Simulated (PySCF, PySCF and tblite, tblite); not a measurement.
# C6H12O: a scan of pseudorotation, part 4 of 4

PySCF and tblite. Atoms count from 0. Earlier steps stand in the parts before.

## 16. Couplings, coordinate held at 144.1: B3LYP/6-31G*+pcJ-1

The job: settings as JSON, then the geometry in Å.

```
{"job": {"kind": "j", "xc": "B3LYP", "basis": {"default": "6-31G*", "H": "pcJ-1"}, "nuclei": ["H"], "every": 4, "pop": false}, "charge": 0, "multiplicity": 1}
C     -2.475028    -0.847250     0.194681
O     -1.187038    -0.916546    -0.352597
C     -0.501869     0.321997    -0.415750
C      0.112787     0.732699     0.930345
C      1.423744    -0.044706     0.960352
C      1.957476     0.114858    -0.462876
C      0.705066     0.134913    -1.353363
H     -2.463577    -0.564610     1.254329
H     -3.098658    -0.126514    -0.351445
H     -2.904621    -1.843025     0.098160
H     -1.197372     1.090543    -0.788548
H     -0.537137     0.494255     1.770852
H      0.302724     1.807085     0.929841
H      1.210065    -1.095390     1.159494
H      2.117727     0.323079     1.714776
H      2.494914     1.060794    -0.551244
H      2.640156    -0.687457    -0.736261
H      0.751680     0.931341    -2.093785
H      0.574700    -0.813042    -1.873443
```

Log:

```text
coarse grid: 15048 points
cycle   1  E = -311.0417230984  dE =  7.583e-01  |g| = 6.741e-01  |ddm| = 3.492e+00
cycle   2  E = -310.9240936906  dE =  1.176e-01  |g| = 1.021e+00  |ddm| = 1.647e+00
cycle   3  E = -311.1426951713  dE = -2.186e-01  |g| = 1.034e-01  |ddm| = 1.099e+00
cycle   4  E = -311.1444683304  dE = -1.773e-03  |g| = 4.648e-02  |ddm| = 1.138e-01
cycle   5  E = -311.1449546208  dE = -4.863e-04  |g| = 7.808e-03  |ddm| = 4.529e-02
cycle   6  E = -311.1449667562  dE = -1.214e-05  |g| = 2.570e-03  |ddm| = 9.429e-03
cycle   7  E = -311.1449683032  dE = -1.547e-06  |g| = 3.024e-04  |ddm| = 2.235e-03
final grid: 142920 points
cycle   8  E = -311.0893909638  dE = -5.330e-05  |g| = 7.531e-03  |ddm| = 2.746e-02
cycle   9  E = -311.0893823463  dE =  8.618e-06  |g| = 9.599e-03  |ddm| = 1.519e-02
cycle  10  E = -311.0894056284  dE = -2.328e-05  |g| = 7.349e-04  |ddm| = 8.782e-03
cycle  11  E = -311.0894057229  dE = -9.448e-08  |g| = 3.201e-04  |ddm| = 9.246e-04
cycle  12  E = -311.0894057426  dE = -1.972e-08  |g| = 7.410e-05  |ddm| = 3.197e-04
cycle  13  E = -311.0894057436  dE = -9.529e-10  |g| = 2.583e-05  |ddm| = 7.495e-05
converged SCF energy = -311.0894057436

Indirect spin-spin couplings (Hz)
  i      j    bonds     total        FC       PSO       DSO        SD
  7 H    8 H    2     -8.669    -8.168     1.797    -2.298         -
  7 H    9 H    2    -11.827   -11.248     1.914    -2.492         -
  7 H   10 H    4      0.584     0.667     0.192    -0.275         -
  7 H   11 H    5      0.341    -0.523    -2.131     2.995         -
  7 H   14 H    6     -0.171    -0.007     0.391    -0.555         -
  7 H   15 H    6     -0.258     0.024     0.692    -0.974         -
  7 H   16 H    6     -0.237     0.044     0.646    -0.927         -
  7 H   17 H    5     -0.515    -0.131     0.903    -1.286         -
  7 H   18 H    5     -0.517    -0.103     0.918    -1.333         -
  8 H    9 H    2    -12.159   -11.543     1.938    -2.553         -
  8 H   10 H    4      0.684     0.024    -1.422     2.082         -
  8 H   11 H    5     -0.153    -0.077     0.152    -0.228         -
  8 H   12 H    5     -0.242    -0.056     0.430    -0.616         -
  8 H   13 H    6     -0.294     0.020     0.718    -1.032         -
  8 H   14 H    6     -0.343    -0.005     0.821    -1.159         -
  8 H   15 H    6     -0.273     0.005     0.682    -0.960         -
  8 H   16 H    6     -0.316     0.005     0.760    -1.082         -
  8 H   17 H    5     -0.273    -0.112     0.365    -0.526         -
  8 H   18 H    5     -0.361    -0.108     0.501    -0.754         -
  9 H   10 H    4     -0.828    -0.253     1.166    -1.741         -
  9 H   11 H    5     -0.361    -0.104     0.497    -0.754         -
  9 H   12 H    5     -0.344     0.123     1.043    -1.510         -
  9 H   14 H    6     -0.343    -0.025     0.733    -1.052         -
  9 H   15 H    6     -0.364    -0.017     0.824    -1.171         -
  9 H   17 H    5     -0.405    -0.028     0.871    -1.249         -
  9 H   18 H    5     -0.208    -0.006     0.408    -0.610         -
 10 H   11 H    3      0.160     0.403     0.598    -0.842         -
 10 H   12 H    3      5.448     5.210    -0.311     0.549         -
 10 H   13 H    4     -1.124    -0.513     1.274    -1.885         -
 10 H   14 H    4      0.292     0.814     1.250    -1.772         -
 10 H   15 H    4     -0.410    -0.124     0.610    -0.895         -
 10 H   16 H    4     -1.106    -0.530     1.327    -1.903         -
 10 H   17 H    3      8.408     8.121    -0.462     0.749         -
 10 H   18 H    3      0.710     1.181     1.020    -1.490         -
 11 H   12 H    2    -13.423   -13.172     1.735    -1.986         -
 11 H   13 H    3      6.430     6.328    -0.085     0.187         -
 11 H   14 H    3      0.518     0.761     0.569    -0.812         -
 11 H   15 H    4     -1.065    -0.529     1.190    -1.725         -
 11 H   16 H    4      0.733     1.264     1.288    -1.819         -
 11 H   17 H    4     -1.191    -0.607     1.296    -1.881         -
 11 H   18 H    4      1.178     1.724     1.191    -1.736         -
 12 H   13 H    3     13.773    14.658     1.785    -2.670         -
 12 H   14 H    3      6.564     6.555     0.108    -0.100         -
 12 H   16 H    4     -0.889    -0.319     1.262    -1.831         -
 12 H   17 H    4      0.164     0.204     0.032    -0.073         -
 12 H   18 H    4     -0.532     0.069     1.346    -1.946         -
 13 H   14 H    2    -12.306   -11.965     1.837    -2.178         -
 13 H   15 H    3     12.718    13.585     1.752    -2.620         -
 13 H   16 H    3      8.384     8.281    -0.097     0.201         -
 13 H   17 H    4     -1.127    -0.527     1.340    -1.940         -
 13 H   18 H    4     -0.265    -0.280    -0.092     0.107         -
 14 H   15 H    3      7.652     7.575    -0.014     0.091         -
 14 H   16 H    3      0.206     0.560     0.769    -1.123         -
 14 H   18 H    4     -1.341    -0.781     1.292    -1.852         -
 15 H   16 H    2    -13.009   -12.675     1.876    -2.211         -
 15 H   17 H    3     12.767    12.548    -0.315     0.534         -
 15 H   18 H    3      8.517     9.257     1.524    -2.264         -
 16 H   17 H    3      1.469     1.995     1.100    -1.627         -
 16 H   18 H    3     11.307    11.086    -0.290     0.510         -
 17 H   18 H    2    -15.095   -14.807     1.759    -2.047         -
```

It took 31 s on 1 thread of INTEL XEON PLATINUM 8581C at 2.10GHz, shared host; peak memory 0.99 GiB.

This run: HOMO -6.74 eV, LUMO 1.24 eV; dipole 1.03 D.

## 17. Couplings, coordinate held at 215.9: B3LYP/6-31G*+pcJ-1

The job: settings as JSON, then the geometry in Å.

```
{"job": {"kind": "j", "xc": "B3LYP", "basis": {"default": "6-31G*", "H": "pcJ-1"}, "nuclei": ["H"], "every": 4, "pop": false}, "charge": 0, "multiplicity": 1}
C     -2.698735    -0.455549    -0.075145
O     -1.442473    -0.867365    -0.544282
C     -0.426150     0.099933    -0.391510
C      0.084158     0.246369     1.062784
C      1.619104     0.215041     0.989461
C      1.955461     0.379115    -0.494047
C      0.803885    -0.329097    -1.194970
H     -2.688280    -0.257004     1.003021
H     -3.035798     0.451607    -0.593878
H     -3.389340    -1.270621    -0.283911
H     -0.796662     1.072305    -0.756249
H     -0.294395    -0.582503     1.661016
H     -0.270753     1.176690     1.506372
H      1.991363    -0.747137     1.342710
H      2.071194     0.994970     1.600891
H      1.959224     1.436861    -0.764425
H      2.924765    -0.045102    -0.750292
H      0.716733    -0.073810    -2.249119
H      0.902859    -1.411028    -1.104475
```

Log:

```text
coarse grid: 15048 points
cycle   1  E = -311.0433167658  dE =  7.524e-01  |g| = 6.658e-01  |ddm| = 3.497e+00
cycle   2  E = -310.9442128146  dE =  9.910e-02  |g| = 9.736e-01  |ddm| = 1.624e+00
cycle   3  E = -311.1417891914  dE = -1.976e-01  |g| = 1.005e-01  |ddm| = 1.062e+00
cycle   4  E = -311.1434555039  dE = -1.666e-03  |g| = 4.523e-02  |ddm| = 1.110e-01
cycle   5  E = -311.1439176938  dE = -4.622e-04  |g| = 7.393e-03  |ddm| = 4.493e-02
cycle   6  E = -311.1439288489  dE = -1.116e-05  |g| = 2.485e-03  |ddm| = 9.303e-03
cycle   7  E = -311.1439303149  dE = -1.466e-06  |g| = 3.086e-04  |ddm| = 2.184e-03
final grid: 142920 points
cycle   8  E = -311.0888080761  dE = -5.551e-05  |g| = 7.475e-03  |ddm| = 2.878e-02
cycle   9  E = -311.0887999193  dE =  8.157e-06  |g| = 9.494e-03  |ddm| = 1.493e-02
cycle  10  E = -311.0888225111  dE = -2.259e-05  |g| = 8.981e-04  |ddm| = 8.629e-03
cycle  11  E = -311.0888226594  dE = -1.483e-07  |g| = 3.246e-04  |ddm| = 1.116e-03
cycle  12  E = -311.0888226790  dE = -1.964e-08  |g| = 6.921e-05  |ddm| = 3.189e-04
cycle  13  E = -311.0888226799  dE = -8.524e-10  |g| = 2.557e-05  |ddm| = 7.313e-05
converged SCF energy = -311.0888226799

Indirect spin-spin couplings (Hz)
  i      j    bonds     total        FC       PSO       DSO        SD
  7 H    8 H    2     -8.700    -8.194     1.801    -2.307         -
  7 H    9 H    2    -11.541   -10.944     1.930    -2.527         -
  7 H   10 H    4      0.620     0.693     0.168    -0.241         -
  7 H   11 H    5      0.402    -0.215    -1.463     2.081         -
  7 H   12 H    5      0.763     0.409    -0.863     1.217         -
  7 H   15 H    6     -0.213    -0.005     0.520    -0.727         -
  7 H   16 H    6     -0.319    -0.019     0.730    -1.029         -
  7 H   17 H    5     -0.321     0.086     0.932    -1.339         -
  7 H   18 H    5     -0.361    -0.037     0.699    -1.023         -
  8 H    9 H    2    -11.962   -11.339     1.953    -2.576         -
  8 H   10 H    4      0.752     0.118    -1.381     2.015         -
  8 H   11 H    5     -0.360    -0.068     0.643    -0.935         -
  8 H   13 H    6     -0.286     0.022     0.751    -1.059         -
  8 H   14 H    6     -0.252    -0.019     0.580    -0.813         -
  8 H   16 H    6     -0.276     0.019     0.720    -1.015         -
  8 H   18 H    5     -0.386     0.001     0.858    -1.244         -
  9 H   10 H    4     -0.839    -0.256     1.170    -1.752         -
  9 H   11 H    5     -0.228    -0.019     0.375    -0.583         -
  9 H   13 H    6     -0.244     0.000     0.558    -0.802         -
  9 H   14 H    6     -0.307     0.012     0.760    -1.079         -
  9 H   15 H    6     -0.296     0.015     0.730    -1.041         -
  9 H   17 H    5     -0.344    -0.043     0.662    -0.963         -
  9 H   18 H    5     -0.341    -0.093     0.543    -0.791         -
 10 H   11 H    3      5.110     5.792     1.416    -2.098         -
 10 H   12 H    3     10.443    10.090    -0.573     0.926         -
 10 H   13 H    4     -1.004    -0.419     1.307    -1.892         -
 10 H   14 H    4     -0.278     0.003     0.631    -0.912         -
 10 H   15 H    4      0.234    -0.084    -0.686     1.004         -
 10 H   16 H    4     -1.114    -0.607     1.164    -1.671         -
 10 H   17 H    3      7.212     7.016    -0.237     0.432         -
 10 H   18 H    3      9.374    10.224     1.651    -2.501         -
 11 H   12 H    2    -13.871   -13.634     1.694    -1.931         -
 11 H   13 H    3     13.958    13.676    -0.452     0.734         -
 11 H   14 H    3      1.931     2.456     1.081    -1.607         -
 11 H   15 H    4     -1.181    -0.596     1.313    -1.897         -
 11 H   16 H    4      0.466     0.935     1.089    -1.559         -
 11 H   17 H    4     -1.160    -0.562     1.322    -1.920         -
 12 H   13 H    3      7.909     8.643     1.493    -2.228         -
 12 H   14 H    3     11.422    11.223    -0.266     0.465         -
 12 H   15 H    4     -0.283    -0.236     0.038    -0.085         -
 12 H   16 H    4     -1.257    -0.690     1.296    -1.863         -
 12 H   18 H    4     -1.010    -0.405     1.333    -1.937         -
 13 H   14 H    2    -13.363   -13.024     1.873    -2.212         -
 13 H   15 H    3     12.464    13.339     1.767    -2.641         -
 13 H   16 H    3      8.028     7.925    -0.045     0.148         -
 13 H   17 H    4     -1.016    -0.468     1.225    -1.773         -
 14 H   15 H    3      8.489     8.407    -0.049     0.131         -
 14 H   16 H    3      0.188     0.555     0.808    -1.175         -
 14 H   17 H    4      0.912     1.444     1.301    -1.832         -
 14 H   18 H    4     -1.002    -0.442     1.251    -1.811         -
 15 H   16 H    2    -12.736   -12.384     1.883    -2.236         -
 15 H   17 H    3      6.269     6.233     0.066    -0.030         -
 15 H   18 H    3     14.229    15.111     1.793    -2.675         -
 16 H   17 H    3      0.457     0.741     0.656    -0.939         -
 16 H   18 H    3      6.920     6.889     0.070    -0.039         -
 17 H   18 H    2    -12.776   -12.507     1.735    -2.003         -
```

Run time: 33 s. Hardware: 1 thread of INTEL XEON PLATINUM 8581C at 2.10GHz, shared host; peak memory 0.99 GiB.

This run: HOMO -6.68 eV, LUMO 1.23 eV; dipole 1.08 D.

## 18. Couplings, coordinate held at 288: B3LYP/6-31G*+pcJ-1

The job: settings as JSON, then the geometry in Å.

```
{"job": {"kind": "j", "xc": "B3LYP", "basis": {"default": "6-31G*", "H": "pcJ-1"}, "nuclei": ["H"], "every": 4, "pop": false}, "charge": 0, "multiplicity": 1}
C     -2.735327    -0.355795    -0.070470
O     -1.513154    -0.762529    -0.627547
C     -0.427557     0.091048    -0.341194
C      0.138307    -0.039837     1.080156
C      1.546632     0.535691     0.954248
C      2.013059     0.178154    -0.469311
C      0.763492    -0.299698    -1.221400
H     -2.712737    -0.372935     1.025109
H     -3.004791     0.655808    -0.400934
H     -3.484499    -1.061963    -0.424595
H     -0.721362     1.137675    -0.526340
H      0.174313    -1.099654     1.337465
H     -0.456530     0.483717     1.827499
H      2.216213     0.139657     1.716096
H      1.509229     1.619614     1.073581
H      2.453775     1.047357    -0.956673
H      2.769470    -0.605474    -0.448317
H      0.685151     0.128017    -2.218769
H      0.751265    -1.385180    -1.316482
```

Log:

```text
coarse grid: 15048 points
cycle   1  E = -311.0441042190  dE =  7.488e-01  |g| = 6.610e-01  |ddm| = 3.502e+00
cycle   2  E = -310.9512718572  dE =  9.283e-02  |g| = 9.553e-01  |ddm| = 1.586e+00
cycle   3  E = -311.1412792578  dE = -1.900e-01  |g| = 9.998e-02  |ddm| = 1.027e+00
cycle   4  E = -311.1429251121  dE = -1.646e-03  |g| = 4.483e-02  |ddm| = 1.105e-01
cycle   5  E = -311.1433789731  dE = -4.539e-04  |g| = 7.270e-03  |ddm| = 4.476e-02
cycle   6  E = -311.1433898249  dE = -1.085e-05  |g| = 2.438e-03  |ddm| = 9.150e-03
cycle   7  E = -311.1433912386  dE = -1.414e-06  |g| = 3.005e-04  |ddm| = 2.165e-03
final grid: 142920 points
cycle   8  E = -311.0887305186  dE = -5.426e-05  |g| = 7.922e-03  |ddm| = 3.120e-02
cycle   9  E = -311.0887201977  dE =  1.032e-05  |g| = 1.035e-02  |ddm| = 1.571e-02
cycle  10  E = -311.0887464862  dE = -2.629e-05  |g| = 1.056e-03  |ddm| = 9.277e-03
cycle  11  E = -311.0887466955  dE = -2.093e-07  |g| = 3.115e-04  |ddm| = 1.232e-03
cycle  12  E = -311.0887467135  dE = -1.804e-08  |g| = 6.666e-05  |ddm| = 3.126e-04
cycle  13  E = -311.0887467143  dE = -8.132e-10  |g| = 2.550e-05  |ddm| = 7.286e-05
converged SCF energy = -311.0887467143

Indirect spin-spin couplings (Hz)
  i      j    bonds     total        FC       PSO       DSO        SD
  7 H    8 H    2     -8.518    -8.000     1.818    -2.335         -
  7 H    9 H    2    -11.574   -10.977     1.941    -2.538         -
  7 H   10 H    4      0.458     0.553     0.213    -0.308         -
  7 H   11 H    5      0.235    -0.011    -0.591     0.837         -
  7 H   12 H    5      0.687     0.081    -1.483     2.089         -
  7 H   15 H    6     -0.276    -0.005     0.664    -0.936         -
  7 H   16 H    6     -0.274    -0.018     0.621    -0.876         -
  7 H   17 H    5     -0.339     0.070     0.935    -1.344         -
  7 H   18 H    5     -0.346    -0.030     0.690    -1.006         -
  8 H    9 H    2    -12.262   -11.644     1.947    -2.566         -
  8 H   10 H    4      0.632    -0.002    -1.382     2.017         -
  8 H   11 H    5     -0.415    -0.038     0.849    -1.226         -
  8 H   13 H    6     -0.276     0.004     0.698    -0.979         -
  8 H   15 H    6     -0.180    -0.003     0.419    -0.596         -
  8 H   16 H    6     -0.258     0.046     0.739    -1.044         -
  8 H   18 H    5     -0.419    -0.033     0.870    -1.256         -
  9 H   10 H    4     -0.858    -0.286     1.148    -1.720         -
  9 H   11 H    5     -0.196     0.069     0.528    -0.793         -
  9 H   12 H    5     -0.240     0.090     0.696    -1.027         -
  9 H   13 H    6     -0.271     0.033     0.727    -1.030         -
  9 H   14 H    6     -0.303     0.007     0.726    -1.036         -
  9 H   15 H    6     -0.297     0.010     0.723    -1.030         -
  9 H   17 H    5     -0.335    -0.041     0.650    -0.944         -
  9 H   18 H    5     -0.336    -0.095     0.541    -0.783         -
 10 H   11 H    3      9.495    10.350     1.682    -2.536         -
 10 H   12 H    3      5.975     5.819    -0.158     0.315         -
 10 H   13 H    4     -1.124    -0.606     1.199    -1.717         -
 10 H   14 H    4      0.249    -0.060    -0.675     0.984         -
 10 H   16 H    4     -1.177    -0.620     1.277    -1.835         -
 10 H   17 H    3      8.148     7.958    -0.245     0.435         -
 10 H   18 H    3      9.666    10.512     1.652    -2.498         -
 11 H   12 H    2    -11.841   -11.592     1.702    -1.951         -
 11 H   13 H    3      9.331     9.238    -0.097     0.190         -
 11 H   14 H    3     13.441    14.290     1.726    -2.575         -
 11 H   15 H    4     -1.181    -0.595     1.324    -1.910         -
 11 H   16 H    4     -0.279    -0.241     0.018    -0.056         -
 11 H   17 H    4     -0.827    -0.256     1.268    -1.839         -
 11 H   18 H    4      0.458     0.128    -0.720     1.049         -
 12 H   13 H    3      0.262     0.590     0.730    -1.058         -
 12 H   14 H    3      8.047     7.910    -0.120     0.257         -
 12 H   16 H    4     -1.233    -0.670     1.284    -1.846         -
 12 H   17 H    4      0.689     1.245     1.300    -1.856         -
 12 H   18 H    4     -0.939    -0.372     1.228    -1.795         -
 13 H   14 H    2    -13.762   -13.431     1.873    -2.204         -
 13 H   15 H    3      1.662     2.210     1.142    -1.690         -
 13 H   16 H    3     11.662    11.479    -0.198     0.381         -
 13 H   17 H    4     -1.095    -0.512     1.367    -1.950         -
 13 H   18 H    4     -0.312     0.016     0.684    -1.012         -
 14 H   15 H    3     13.254    13.022    -0.338     0.570         -
 14 H   16 H    3      7.998     8.754     1.545    -2.301         -
 14 H   17 H    4     -0.528    -0.192     0.706    -1.043         -
 14 H   18 H    4     -1.151    -0.549     1.358    -1.960         -
 15 H   16 H    2    -14.083   -13.754     1.887    -2.216         -
 15 H   17 H    3     11.204    11.019    -0.233     0.419         -
 15 H   18 H    3      8.791     9.534     1.526    -2.269         -
 16 H   17 H    3      1.780     2.308     1.106    -1.634         -
 16 H   18 H    3     14.279    14.042    -0.362     0.599         -
 17 H   18 H    2    -13.669   -13.424     1.727    -1.972         -
```

It took 34 s on 1 thread of INTEL XEON PLATINUM 8581C at 2.10GHz, shared host; peak memory 0.98 GiB.

Key values: HOMO -6.70 eV, LUMO 1.22 eV; dipole 1.11 D.

## 19. The scan in numbers

The job: settings as JSON, then the geometry in Å.

```
{"job": {"smiles": "COC1CCCC1", "charge": 0, "mult": 1, "motion": "pseudorotation", "what": "5-membered ring", "atoms": [2, 3, 4, 5, 6], "ring": [2, 3, 4, 5, 6], "study": "scan", "drives": [{"terms": [["phase", [2, 3, 4, 5, 6], 1]], "values": [0, 18, 36, 54, 72, 90, 108, 126, 144, 162, 180, 198, 216, 234, 252, 270, 288, 306, 324, 342], "periodic": true}], "seed": 375, "jobs": [{"kind": "nmr", "xc": "PBE0", "basis": "pcSseg-1", "every": 2}, {"kind": "j", "xc": "B3LYP", "basis": {"default": "6-31G*", "H": "pcJ-1"}, "nuclei": ["H"], "every": 4}], "xc": "PBE0", "basis": "pcSseg-1", "kind": "scan"}, "charge": 0, "multiplicity": 1}
C     -2.622013    -0.663544     0.000129
O     -1.310290    -0.926502    -0.418452
C     -0.451841     0.198934    -0.404487
C      0.092176     0.536836     1.002899
C      1.538929     0.045991     1.003646
C      1.991810     0.298422    -0.430520
C      0.784966    -0.142350    -1.255175
H     -2.664865    -0.326899     1.042961
H     -3.093885     0.100954    -0.631386
H     -3.169823    -1.599181    -0.095958
H     -0.997392     1.061107    -0.818718
H     -0.502395     0.055549     1.777918
H      0.059483     1.615281     1.162773
H      1.566870    -1.023654     1.213496
H      2.152559     0.563029     1.740225
H      2.180633     1.363379    -0.578253
H      2.894141    -0.251725    -0.692155
H      0.749506     0.327607    -2.236045
H      0.791627    -1.223983    -1.390359
```

Log:

```text
coordinate    xTB      DFT (kcal/mol)
     0.00    0.000    0.547
    17.90    0.226        -
    35.80    0.653    0.277
    53.90    1.106        -
    71.90    1.433    0.415
    90.00    1.543        -
   108.10    1.393    0.331
   126.10    1.020        -
   144.10    0.568    0.000
   162.10    0.248        -
   180.00    0.145    0.416
   197.90    0.229        -
   215.90    0.404    0.856
   233.90    0.597        -
   252.00    0.751    1.069
   270.00    0.815        -
   288.00    0.742    1.062
   306.10    0.536        -
   324.10    0.285    0.892
   342.10    0.057        -
```

Shieldings (ppm) of atoms that vary much, hydrogens weighed ten times:

| coordinate (°) | DFT energy (kcal/mol) | O1 | H12 | H11 | H17 | C4 |
| --- | --- | --- | --- | --- | --- | --- |
| 0.0 | 0.55 | 277.6 | 29.61 | 30.30 | 29.90 | 155.8 |
| 35.8 | 0.28 | 282.5 | 30.04 | 29.92 | 30.35 | 158.6 |
| 71.9 | 0.41 | 294.1 | 30.48 | 29.62 | 30.31 | 162.4 |
| 108.1 | 0.33 | 297.1 | 30.70 | 29.65 | 30.05 | 161.1 |
| 144.1 | 0.00 | 290.8 | 30.85 | 29.66 | 29.62 | 158.9 |
| 180.0 | 0.42 | 285.4 | 30.41 | 29.82 | 29.47 | 158.1 |
| 215.9 | 0.86 | 284.8 | 29.76 | 30.13 | 29.73 | 159.9 |
| 252.0 | 1.07 | 290.0 | 29.60 | 30.41 | 29.80 | 163.6 |
| 288.0 | 1.06 | 292.0 | 29.64 | 30.58 | 29.69 | 162.0 |
| 324.1 | 0.89 | 285.7 | 29.62 | 30.52 | 29.56 | 158.2 |

Couplings (Hz) that vary most:

```
coordinate (°)  H15–H18  H12–H13  H14–H16  H11–H14  H16–H17  H13–H15
           0.0      0.2      0.2     13.2     13.0     12.6      0.6
          71.9      0.3      7.8      7.9      2.0     13.1      1.7
         144.1      8.5     13.8      0.2      0.5      1.5     12.7
         215.9     14.2      7.9      0.2      1.9      0.5     12.5
         288.0      8.8      0.3      8.0     13.4      1.8      1.7
```

## 20. Outcome

This closing draws on all 4 parts.

| quantity | value |
| --- | --- |
| energy range along the scan | DFT 1.07, xTB 1.54 kcal/mol |
| range of σ(O1) | 277.6 to 297.1 ppm |

What this shows: The coupling H15–H18 swings from 0.2 to 14.2 Hz along the coordinate. The DFT energy changes by 1.07 kcal/mol over the points computed, against kT of 0.59 kcal/mol at 298 K.

Hardware used for the timed runs behind this: one thread of Intel Xeon Platinum 8581C. The machines were shared with other jobs.
